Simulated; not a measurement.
# Filling a parabolic well with ω = 4.31 hartree*, with a point charge of +1 at the centre, 10 to 14 electrons, part 2 of 2

a radial solver, non-relativistic spin-polarised Kohn-Sham, PBE, spherically averaged shells. The steps go on from the part before.

## Step 6: Electron number 14

Candidate: add 1d up. The run's settings:

```ini
kind = parabolic
xc = PBE
omega = 4.31  # hartree
z = 1  # e
electrons = 14
background = 0  # e
configuration = 1s2 1p6 1d(up 4, down 0) 2s2
```

Main fields of the result record, rounded:

```text
{
  "status": "converged",
  "energy_total [hartree]": 241.714992,
  "energy_kinetic [hartree]": 68.46669,
  "energy_external [hartree]": 82.64765,
  "energy_hartree [hartree]": 104.5233,
  "energy_xc [hartree]": -13.92265,
  "energy_background [hartree]": 0.0,
  "orbitals [level, occupation, hartree, mean radius in bohr]": [
    ["1s up", 1, 19.9763, 0.602553],
    ["1p up", 3, 23.4425, 0.821398],
    ["1d up", 4, 26.8109, 0.967513],
    ["2s up", 1, 26.6425, 0.863846],
    ["1s down", 1, 20.0922, 0.595185],
    ["1p down", 3, 23.6358, 0.817869],
    ["2s down", 1, 26.7913, 0.868646]
  ],
  "r2_mean [bohr^2]": 0.7965764,
  "mag [bohr magneton]": 4,
  "err": 1.3e-09
}
```

Candidate: add 1d down. Changed: configuration = 1s2 1p6 1d(up 3, down 1) 2s2.

Result:

```text
{
  "status": "converged",
  "energy_total [hartree]": 241.877275,
  "energy_kinetic [hartree]": 68.43344,
  "energy_external [hartree]": 82.69931,
  "energy_hartree [hartree]": 104.5007,
  "energy_xc [hartree]": -13.75622,
  "energy_background [hartree]": 0.0,
  "orbitals [level, occupation, hartree, mean radius in bohr]": [
    ["1s up", 1, 20.0, 0.601004],
    ["1p up", 3, 23.482, 0.820784],
    ["1d up", 3, 26.8548, 0.967634],
    ["2s up", 1, 26.6704, 0.864811],
    ["1s down", 1, 20.0573, 0.597408],
    ["1p down", 3, 23.577, 0.819105],
    ["1d down", 1, 26.9618, 0.967729],
    ["2s down", 1, 26.7428, 0.867133]
  ],
  "r2_mean [bohr^2]": 0.7969427,
  "mag [bohr magneton]": 2,
  "err": 9.3e-10
}
```

Candidate: add 1f up. Changed: configuration = 1s2 1p6 1d(up 3, down 0) 2s2 1f(up 1, down 0).

Result:

```text
{
  "status": "converged",
  "energy_total [hartree]": 245.214992,
  "energy_kinetic [hartree]": 70.71029,
  "energy_external [hartree]": 84.66254,
  "energy_hartree [hartree]": 103.6464,
  "energy_xc [hartree]": -13.80426,
  "energy_background [hartree]": 0.0,
  "orbitals [level, occupation, hartree, mean radius in bohr]": [
    ["1s up", 1, 19.8987, 0.600697],
    ["1p up", 3, 23.3848, 0.820018],
    ["1d up", 3, 26.764, 0.966542],
    ["2s up", 1, 26.5829, 0.863661],
    ["1f up", 1, 30.2674, 1.08507],
    ["1s down", 1, 20.0017, 0.593281],
    ["1p down", 3, 23.5681, 0.815511],
    ["2s down", 1, 26.7386, 0.867816]
  ],
  "r2_mean [bohr^2]": 0.8112964,
  "mag [bohr magneton]": 4,
  "err": 1.5e-09
}
```

Candidate: move 1d up to 1d down: the same state as a run above.

Candidate: move 2s down to 1d up. Changed: configuration = 1s2 1p6 1d(up 5, down 0) 2s(up 1, down 0).

Result:

```text
{
  "status": "converged",
  "energy_total [hartree]": 241.703675,
  "energy_kinetic [hartree]": 68.44227,
  "energy_external [hartree]": 83.29717,
  "energy_hartree [hartree]": 104.1334,
  "energy_xc [hartree]": -14.16918,
  "energy_background [hartree]": 0.0,
  "orbitals [level, occupation, hartree, mean radius in bohr]": [
    ["1s up", 1, 19.8356, 0.593353],
    ["1p up", 3, 23.3935, 0.818628],
    ["1d up", 5, 26.7823, 0.966707],
    ["2s up", 1, 26.5113, 0.863226],
    ["1s down", 1, 20.0609, 0.589796],
    ["1p down", 3, 23.6673, 0.81288]
  ],
  "r2_mean [bohr^2]": 0.7964315,
  "mag [bohr magneton]": 6,
  "err": 1.2e-09
}
```

Candidate: move 2s down to 1d down. Changed: configuration = 1s2 1p6 1d(up 4, down 1) 2s(up 1, down 0).

Result:

```text
{
  "status": "converged",
  "energy_total [hartree]": 241.96125,
  "energy_kinetic [hartree]": 68.38934,
  "energy_external [hartree]": 83.3832,
  "energy_hartree [hartree]": 104.0942,
  "energy_xc [hartree]": -13.90554,
  "energy_background [hartree]": 0.0,
  "orbitals [level, occupation, hartree, mean radius in bohr]": [
    ["1s up", 1, 19.8547, 0.591812],
    ["1p up", 3, 23.4287, 0.818056],
    ["1d up", 4, 26.8216, 0.966857],
    ["2s up", 1, 26.5346, 0.86416],
    ["1s down", 1, 20.0232, 0.592383],
    ["1p down", 3, 23.6006, 0.814566],
    ["1d down", 1, 27.0208, 0.965399]
  ],
  "r2_mean [bohr^2]": 0.7970107,
  "mag [bohr magneton]": 4,
  "err": 1.2e-09
}
```

Candidate: move 2s up to 2s down. Changed: configuration = 1s2 1p6 1d(up 5, down 0) 2s(up 0, down 1).

Result:

```text
{
  "status": "converged",
  "energy_total [hartree]": 241.894117,
  "energy_kinetic [hartree]": 68.40685,
  "energy_external [hartree]": 83.37338,
  "energy_hartree [hartree]": 104.0924,
  "energy_xc [hartree]": -13.97847,
  "energy_background [hartree]": 0.0,
  "orbitals [level, occupation, hartree, mean radius in bohr]": [
    ["1s up", 1, 19.9159, 0.599563],
    ["1p up", 3, 23.4162, 0.818375],
    ["1d up", 5, 26.8082, 0.965726],
    ["1s down", 1, 19.9645, 0.584232],
    ["1p down", 3, 23.622, 0.814292],
    ["2s down", 1, 26.6854, 0.869046]
  ],
  "r2_mean [bohr^2]": 0.7968671,
  "mag [bohr magneton]": 4,
  "err": 1.5e-09
}
```

Candidate: move 2s up to 1d down. Changed: configuration = 1s2 1p6 1d(up 5, down 1).

Result:

```text
{
  "status": "converged",
  "energy_total [hartree]": 242.261385,
  "energy_kinetic [hartree]": 68.29441,
  "energy_external [hartree]": 84.13362,
  "energy_hartree [hartree]": 103.7738,
  "energy_xc [hartree]": -13.94048,
  "energy_background [hartree]": 0.0,
  "orbitals [level, occupation, hartree, mean radius in bohr]": [
    ["1s up", 1, 19.7904, 0.588464],
    ["1p up", 3, 23.4032, 0.815168],
    ["1d up", 5, 26.8186, 0.965181],
    ["1s down", 1, 19.8917, 0.581056],
    ["1p down", 3, 23.5879, 0.811126],
    ["1d down", 1, 27.0334, 0.964813]
  ],
  "r2_mean [bohr^2]": 0.7975267,
  "mag [bohr magneton]": 4,
  "err": 7.3e-10
}
```

| candidate | configuration | above the lowest (hartree*) |
| --- | --- | --- |
| add 1d up | 1s2 1p6 1d(up 4, down 0) 2s2 | 0.0113 |
| add 1d down | 1s2 1p6 1d(up 3, down 1) 2s2 | 0.174 |
| add 1f up | 1s2 1p6 1d(up 3, down 0) 2s2 1f(up 1, down 0) | 3.51 |
| move 1d up to 1d down | 1s2 1p6 1d(up 3, down 1) 2s2 | 0.174 |
| move 2s down to 1d up | 1s2 1p6 1d(up 5, down 0) 2s(up 1, down 0) | lowest |
| move 2s down to 1d down | 1s2 1p6 1d(up 4, down 1) 2s(up 1, down 0) | 0.258 |
| move 2s up to 2s down | 1s2 1p6 1d(up 5, down 0) 2s(up 0, down 1) | 0.190 |
| move 2s up to 1d down | 1s2 1p6 1d(up 5, down 1) | 0.558 |

Lowest: 1s2 1p6 1d(up 5, down 0) 2s(up 1, down 0).

From the same record, its empty bound levels (hartree) and its density (bohr, e/bohr³):

```text
empty: [["1f up", 30.284], ["2p up", 30.591], ["1g up", 33.909], ["1d down", 27.1], ["2s down", 26.833], ["1f down", 30.61], ["2p down", 30.815], ["1g down", 34.217]]
r: [0.0357, 0.1254, 0.2151, 0.3048, 0.3945, 0.4842, 0.5739, 0.6636, 0.7533, 0.843, 0.9327, 1.022, 1.112, 1.202, 1.292, 1.381, 1.471, 1.561, 1.65, 1.74]
n: [6.395, 5.314, 4.452, 3.826, 3.414, 3.152, 2.952, 2.732, 2.439, 2.061, 1.629, 1.197, 0.8091, 0.5034, 0.288, 0.1529, 0.07429, 0.03327, 0.01387, 0.005274]
```

## Step 7: Trends over these counts

| N | configuration | unpaired | chemical potential (hartree*) | addition energy (hartree*) | rms radius (bohr*) |
| --- | --- | --- | --- | --- | --- |
| 10 | 1s2 1p6 2s2 | 0 | 22.73 | 1.07 | 0.822 |
| 11 | 1s2 1p6 1d(up 1, down 0) 2s2 | 1 | 23.80 | 0.862 | 0.843 |
| 12 | 1s2 1p6 1d(up 2, down 0) 2s2 | 2 | 24.66 | 0.862 | 0.861 |
| 13 | 1s2 1p6 1d(up 3, down 0) 2s2 | 3 | 25.52 | 0.849 | 0.878 |
| 14 | 1s2 1p6 1d(up 5, down 0) 2s(up 1, down 0) | 6 | 26.37 | - | 0.892 |

Chemical potential E(N) - E(N-1); addition energy E(N+1) + E(N-1) - 2E(N).

Density of N = 14:

r (bohr*), 4πr² × density and a bar:
```
     0.04       0.10 
     0.17       1.77 ###
     0.30       4.47 #######
     0.44       7.93 #############
     0.57      12.22 ####################
     0.71      16.38 ###########################
     0.84      18.41 ##############################
     0.98      16.92 ############################
     1.11      12.57 ####################
     1.25       7.52 ############
     1.38       3.66 ######
     1.52       1.45 ##
     1.65       0.47 #
     1.78       0.13
```

## Step 8: What came out

What follows sums up all 2 parts.

| quantity | value |
| --- | --- |
| closed shells at N | 10 |
| largest addition energy | 1.07 hartree* at N = 10 (of N = 10 to 13) |
| most unpaired electrons | 6 at N = 14 |
| configuration at N = 14 | 1s2 1p6 1d(up 5, down 0) 2s(up 1, down 0) |

Shells close at N = 10, and the second difference peaks there. Among the lowest states kept at each count, up to 6 electrons are unpaired (N = 14), since exchange favours parallel spins. The model keeps every shell spherical, so real clusters and dots, which can deform, may order levels otherwise.
